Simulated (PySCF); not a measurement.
# C3H11PSi2: electronic excitations at several levels of theory

How much do the electronic excitations of C3H11PSi2 (`C=C(C)[SiH2]P[SiH3]`) depend on the level of theory, and what does each level cost?

Computed with PySCF 2.14.0, with density-fitted response routines of our own, on a single molecule in the gas phase. Atoms count from 0, in the outputs and in this text.

**1. The starting structure**

17 atoms, charge 0, multiplicity 1; geometry from: GFN2-xTB.

Bonds of the start (Å): C0–C1 1.33, C1–C2 1.50, C1–Si3 1.89, Si3–P4 2.24, P4–Si5 2.23, C0–H6 1.08, C0–H7 1.08, C2–H8 1.09, C2–H9 1.09, C2–H10 1.09, Si3–H11 1.47, Si3–H12 1.47, P4–H13 1.38, Si5–H14 1.46, Si5–H15 1.46, Si5–H16 1.47.

**2. Optimising the geometry at PBE0-D3(BJ)/def2-SVP**

The job: settings as JSON, then the geometry in Å.

```
{"job": {"xc": "PBE0", "basis": "def2-SVP", "d3": "d3bj", "grid": 1, "kind": "geom"}, "charge": 0, "multiplicity": 1}
C     -1.919350     0.106200     1.393240
C     -1.304117    -0.297776     0.290556
C     -1.109580    -1.750191    -0.015736
Si    -0.604263     0.916139    -0.977668
P      1.413849     0.142576    -1.567977
Si     2.607748     0.509428     0.278109
H     -2.311972    -0.589005     2.121239
H     -2.064161     1.150348     1.613654
H     -1.453172    -2.382721     0.801136
H     -0.053284    -1.952106    -0.203314
H     -1.655216    -2.017666    -0.920441
H     -0.579969     2.272705    -0.412696
H     -1.407275     0.921834    -2.207653
H      1.802637     1.294089    -2.218604
H      4.017290     0.421637    -0.101139
H      2.261415    -0.548995     1.225819
H      2.352422     1.815534     0.891567
```

The log of the run:

```text
step   0  E = -1040.37606787  max force = 0.021597
step   1  E = -1040.38116393  max force = 0.003698
step   2  E = -1040.38147672  max force = 0.000890
step   3  E = -1040.38161936  max force = 0.001789
step   4  E = -1040.38173039  max force = 0.001664
step   5  E = -1040.38185759  max force = 0.000982
step   6  E = -1040.38198882  max force = 0.001456
step   7  E = -1040.38204459  max force = 0.001486
step   8  E = -1040.38208106  max force = 0.000618
step   9  E = -1040.38209249  max force = 0.000262
optimisation converged
```

Wall time 70 s (1 thread, shared host).

Along the way:

```tsv
step	energy from step 0 (eV)	largest force component (eV/Å)
0	0.0000	1.1106
1	-0.1387	0.1902
2	-0.1472	0.0458
3	-0.1511	0.0920
4	-0.1541	0.0856
5	-0.1575	0.0505
6	-0.1611	0.0749
7	-0.1626	0.0764
8	-0.1636	0.0318
9	-0.1639	0.0135
```

Distances of close pairs at the start and the end, largest changes first:

```tsv
bond	before (Å)	after (Å)	change (Å)
P4–H13	1.379	1.429	+0.050
P4–Si5	2.229	2.263	+0.034
Si5–H14	1.462	1.494	+0.032
Si5–H16	1.465	1.496	+0.031
Si5–H15	1.462	1.492	+0.030
Si3–P4	2.240	2.271	+0.030
Si3–H12	1.469	1.496	+0.027
Si3–H11	1.470	1.495	+0.025
```

The final coordinates are the input of the step that follows.

```tsv
at the end point	value
point group (found at 0.08 Å tolerance)	C1
rotational constants (GHz, main isotopes)	2.262, 1.220, 1.042
dipole moment (D)	0.98
```

**3. Ultraviolet spectrum: HF/def2-SVPD**

The job: settings as JSON, then the geometry in Å.

```
{"job": {"kind": "uv", "xc": "HF", "basis": "def2-SVPD", "ip": true}, "charge": 0, "multiplicity": 1}
C     -1.559406    -0.030438     1.239246
C     -1.281064    -0.503879     0.015396
C     -1.278600    -1.971122    -0.302866
Si    -0.789096     0.695904    -1.342611
P      1.323051     0.123465    -1.947945
Si     2.197087     0.400193     0.121069
H     -1.811753    -0.703714     2.068123
H     -1.547254     1.040231     1.465724
H     -1.549010    -2.579594     0.573691
H     -0.284380    -2.297905    -0.653210
H     -1.984713    -2.204142    -1.116954
H     -0.878718     2.098460    -0.833286
H     -1.662343     0.549123    -2.548827
H      1.684774     1.423781    -2.416722
H      3.672938     0.590469    -0.017407
H      1.938675    -0.850209     0.893836
H      1.625902     1.562647     0.870491
```

With the program's defaults for keys left out, this is: TDDFT HF/def2-SVPD, vertical, gas phase, core orbitals frozen in the response.

The log of the run:

```text
final grid: 128496 points
cycle   1  E = -1038.1602778532  dE =  3.290e-01  |g| = 3.978e-01  |ddm| = 4.749e+00
cycle   2  E = -1038.2318594258  dE = -7.158e-02  |g| = 1.214e-01  |ddm| = 1.054e+00
cycle   3  E = -1038.2387020277  dE = -6.843e-03  |g| = 4.931e-02  |ddm| = 5.120e-01
cycle   4  E = -1038.2397117744  dE = -1.010e-03  |g| = 1.251e-02  |ddm| = 1.663e-01
cycle   5  E = -1038.2397773287  dE = -6.555e-05  |g| = 3.719e-03  |ddm| = 3.726e-02
cycle   6  E = -1038.2397883008  dE = -1.097e-05  |g| = 1.089e-03  |ddm| = 1.812e-02
cycle   7  E = -1038.2397894039  dE = -1.103e-06  |g| = 3.015e-04  |ddm| = 5.973e-03
cycle   8  E = -1038.2397894852  dE = -8.125e-08  |g| = 8.506e-05  |ddm| = 1.754e-03
cycle   9  E = -1038.2397894910  dE = -5.806e-09  |g| = 2.514e-05  |ddm| = 4.793e-04
cycle  10  E = -1038.2397894916  dE = -5.657e-10  |g| = 7.760e-06  |ddm| = 1.307e-04
converged SCF energy = -1038.2397894916

Static polarisability (au): isotropic 114.826, principal 101.355 117.009 126.115

Singlet excitations
state   eV       nm        f      main configurations
  1   6.6772    185.7   0.00262   H->L 0.23, H->L+5 0.15, H->L+8 0.13
  2   6.9342    178.8   0.46085   H->L+4 0.28, H-1->L+4 0.13, H->L+2 0.13
  3   7.1883    172.5   0.15769   H->L+1 0.47
  4   7.3152    169.5   0.03740   H->L+2 0.53, H-1->L+2 0.15
  5   7.5296    164.7   0.00419   H-3->L+4 0.24, H-3->L+2 0.09
  6   7.7541    159.9   0.04077   H-1->L 0.22, H-1->L+2 0.13, H->L 0.10
  7   7.9206    156.5   0.01612   H->L+7 0.21, H->L+4 0.12
  8   7.9650    155.7   0.01688   H->L+5 0.18, H->L+6 0.17
  9   8.1830    151.5   0.14845   H-2->L 0.20
 10   8.4179    147.3   0.20384   H-2->L+1 0.15, H-2->L+2 0.15, H-1->L+2 0.13

Triplet excitations (Tamm-Dancoff, eV): 3.5340 5.4739 5.7503 6.6322
Vertical ionisation energy (delta-SCF) = 8.1751 eV
```

It took 30 s on 1 thread, shared host.

The orbitals next to the gap, with their largest atomic shares:

```tsv
orbital	eV	atoms
HOMO−3	-11.93	C1 26 %, Si3 18 %, P4 11 %
HOMO−2	-11.11	P4 34 %, Si5 17 %, Si3 16 %
HOMO−1	-10.18	C1 23 %, C0 23 %, P4 20 %
HOMO	-9.52	P4 50 %, C0 10 %, C1 10 %
LUMO	2.35	Si5 32 %, Si3 11 %, C0 8 %
LUMO+1	2.50	Si3 25 %, Si5 20 %, P4 11 %
LUMO+2	2.83	P4 17 %, Si3 16 %, Si5 15 %
```

With each of the 10 states as a Gaussian band of 0.4 eV half-width at 1/e, the curve within the window shown has maxima at 177 nm (ε 24,000), 149 nm (ε 14,000) L/(mol cm). Beyond the last state computed it falls off for lack of states. The curve at chosen wavelengths:

nm, ε (L/mol/cm) and a bar:
```
      142       5745 #######
      144       8927 ###########
      147      12887 ################
      149      13938 #################
      152      12870 ################
      154      11077 ##############
      157       8304 ##########
      159       7093 #########
      162       6945 ########
      164       8154 ##########
      166      10391 #############
      169      15152 ###################
      171      18608 #######################
      174      22767 ############################
      176      24104 ##############################
      179      23353 #############################
      181      21184 ##########################
      183      18116 ######################
      186      12895 ################
      188       9619 ############
      191       5647 #######
      193       3736 ####
      196       1855 ##
      198       1107 #
      201        477 
      203        261
```

Ground-state properties from the same run:

```tsv
property	computed
dipole moment (D)	1.04
polarisability (Å³)	17.02
HOMO–LUMO gap (eV)	11.88
−ε(HOMO) (eV)	9.52
```

**4. TDDFT and polarisability: LDA/def2-SVPD**

Same as in step 3 but for these lines:

```diff
@@ -1,2 +1,2 @@
-{"job": {"kind": "uv", "xc": "HF", "basis": "def2-SVPD", "ip": true}, "charge": 0, "multiplicity": 1}
+{"job": {"kind": "uv", "xc": "LDA", "basis": "def2-SVPD", "ip": true}, "charge": 0, "multiplicity": 1}
 C     -1.559406    -0.030438     1.239246
```

Method: TDDFT LDA/def2-SVPD, vertical, gas phase, core orbitals frozen in the response.

The log of the run:

```text
coarse grid: 14952 points
cycle   1  E = -1035.9566845489  dE =  3.854e-02  |g| = 4.892e-01  |ddm| = 5.599e+00
cycle   2  E = -1035.8374230151  dE =  1.193e-01  |g| = 8.007e-01  |ddm| = 2.156e+00
cycle   3  E = -1036.0234100532  dE = -1.860e-01  |g| = 1.177e-01  |ddm| = 1.498e+00
cycle   4  E = -1036.0257081686  dE = -2.298e-03  |g| = 8.301e-02  |ddm| = 3.116e-01
cycle   5  E = -1036.0274592969  dE = -1.751e-03  |g| = 2.361e-02  |ddm| = 1.232e-01
cycle   6  E = -1036.0276324316  dE = -1.731e-04  |g| = 5.907e-03  |ddm| = 4.680e-02
cycle   7  E = -1036.0276437980  dE = -1.137e-05  |g| = 1.461e-03  |ddm| = 1.488e-02
cycle   8  E = -1036.0276445071  dE = -7.090e-07  |g| = 4.943e-04  |ddm| = 4.847e-03
final grid: 128496 points
cycle   9  E = -1036.1704150275  dE = -3.678e-05  |g| = 3.081e-03  |ddm| = 1.319e-01
cycle  10  E = -1036.1704111106  dE =  3.917e-06  |g| = 4.713e-03  |ddm| = 1.491e-02
cycle  11  E = -1036.1704176380  dE = -6.527e-06  |g| = 5.899e-04  |ddm| = 9.010e-03
cycle  12  E = -1036.1704177329  dE = -9.490e-08  |g| = 3.078e-04  |ddm| = 1.638e-03
cycle  13  E = -1036.1704177567  dE = -2.380e-08  |g| = 1.178e-04  |ddm| = 5.674e-04
cycle  14  E = -1036.1704177608  dE = -4.157e-09  |g| = 3.113e-05  |ddm| = 2.266e-04
cycle  15  E = -1036.1704177611  dE = -2.742e-10  |g| = 6.356e-06  |ddm| = 6.388e-05
converged SCF energy = -1036.1704177611

Static polarisability (au): isotropic 128.781, principal 113.487 132.484 140.370

Singlet excitations
state   eV       nm        f      main configurations
  1   4.7199    262.7   0.02685   H->L 0.88, H-1->L 0.10
  2   5.4350    228.1   0.01685   H->L+1 0.91
  3   5.5690    222.6   0.01641   H->L+2 0.79, H->L+3 0.15
  4   5.7189    216.8   0.03898   H-2->L 0.47, H-1->L 0.28, H-3->L 0.09
  5   5.8063    213.5   0.01625   H->L+3 0.53, H-1->L+1 0.17, H->L+2 0.09
  6   5.8589    211.6   0.00998   H-1->L+1 0.74, H->L+3 0.14
  7   6.0090    206.3   0.00945   H-1->L+2 0.58, H-2->L 0.18
  8   6.0668    204.4   0.00463   H-3->L 0.75, H-1->L+2 0.10, H-2->L 0.09
  9   6.1336    202.1   0.00316   H->L+5 0.68, H-1->L+3 0.26
 10   6.1780    200.7   0.03878   H->L+4 0.53, H-1->L+3 0.25

Triplet excitations (Tamm-Dancoff, eV): 4.2893 4.7101 5.0895 5.2755
Vertical ionisation energy (delta-SCF) = 8.7766 eV
Vertical electron affinity (delta-SCF) = -0.5830 eV
```

Wall time 1.8 min (1 thread, shared host).

This run: HOMO -6.25 eV, LUMO -1.68 eV; lowest singlet 4.72 eV.

**5. Excited states and response: PBE/def2-SVPD**

Same as in step 4 but for these lines:

```diff
@@ -1,2 +1,2 @@
-{"job": {"kind": "uv", "xc": "LDA", "basis": "def2-SVPD", "ip": true}, "charge": 0, "multiplicity": 1}
+{"job": {"kind": "uv", "xc": "PBE", "basis": "def2-SVPD", "ip": true}, "charge": 0, "multiplicity": 1}
 C     -1.559406    -0.030438     1.239246
```

With the program's defaults for keys left out, this is: TDDFT PBE/def2-SVPD, vertical, gas phase, core orbitals frozen in the response.

The log of the run:

```text
coarse grid: 14952 points
cycle   1  E = -1040.0305349527  dE =  3.086e-02  |g| = 4.628e-01  |ddm| = 5.536e+00
cycle   2  E = -1039.9373034943  dE =  9.323e-02  |g| = 7.278e-01  |ddm| = 2.136e+00
cycle   3  E = -1040.0914544869  dE = -1.542e-01  |g| = 1.028e-01  |ddm| = 1.484e+00
cycle   4  E = -1040.0932913387  dE = -1.837e-03  |g| = 7.209e-02  |ddm| = 2.881e-01
cycle   5  E = -1040.0946231882  dE = -1.332e-03  |g| = 2.087e-02  |ddm| = 1.118e-01
cycle   6  E = -1040.0947541587  dE = -1.310e-04  |g| = 5.566e-03  |ddm| = 4.231e-02
cycle   7  E = -1040.0947645632  dE = -1.040e-05  |g| = 1.231e-03  |ddm| = 1.400e-02
cycle   8  E = -1040.0947650674  dE = -5.043e-07  |g| = 4.202e-04  |ddm| = 4.274e-03
final grid: 128496 points
cycle   9  E = -1040.2624711583  dE = -2.745e-05  |g| = 1.030e-02  |ddm| = 1.414e-01
cycle  10  E = -1040.2624117749  dE =  5.938e-05  |g| = 1.722e-02  |ddm| = 4.719e-02
cycle  11  E = -1040.2625010033  dE = -8.923e-05  |g| = 1.931e-03  |ddm| = 3.284e-02
cycle  12  E = -1040.2625020442  dE = -1.041e-06  |g| = 5.787e-04  |ddm| = 3.570e-03
cycle  13  E = -1040.2625021399  dE = -9.568e-08  |g| = 1.826e-04  |ddm| = 1.251e-03
cycle  14  E = -1040.2625021504  dE = -1.051e-08  |g| = 3.669e-05  |ddm| = 3.879e-04
cycle  15  E = -1040.2625021508  dE = -3.722e-10  |g| = 8.739e-06  |ddm| = 8.383e-05
converged SCF energy = -1040.2625021508

Static polarisability (au): isotropic 125.996, principal 111.065 129.499 137.424

Singlet excitations
state   eV       nm        f      main configurations
  1   4.8392    256.2   0.02814   H->L 0.86, H-1->L 0.12
  2   5.5028    225.3   0.01572   H->L+1 0.92
  3   5.7012    217.5   0.01902   H->L+2 0.49, H->L+3 0.44
  4   5.8299    212.7   0.02142   H-2->L 0.25, H->L+3 0.21, H-1->L 0.17
  5   5.8599    211.6   0.03776   H->L+2 0.29, H-2->L 0.27, H->L+3 0.20
  6   5.9033    210.0   0.00987   H-1->L+1 0.79
  7   6.1202    202.6   0.01108   H-1->L+2 0.40, H-1->L+3 0.25, H-2->L 0.19
  8   6.1819    200.6   0.00342   H-3->L 0.69, H-1->L+2 0.10, H-2->L 0.09
  9   6.2016    199.9   0.00310   H->L+5 0.42, H-1->L+3 0.32, H-1->L+2 0.15
 10   6.2584    198.1   0.04022   H->L+5 0.33, H->L+4 0.30, H-1->L+3 0.18

Triplet excitations (Tamm-Dancoff, eV): 4.1291 4.7510 5.0561 5.2300
Vertical ionisation energy (delta-SCF) = 8.6376 eV
Vertical electron affinity (delta-SCF) = -0.7720 eV
```

Run time: 3.4 min. Hardware: 1 thread, shared host.

In short: HOMO -6.16 eV, LUMO -1.48 eV; lowest singlet 4.84 eV.

(Continued in part 2 of 2.)
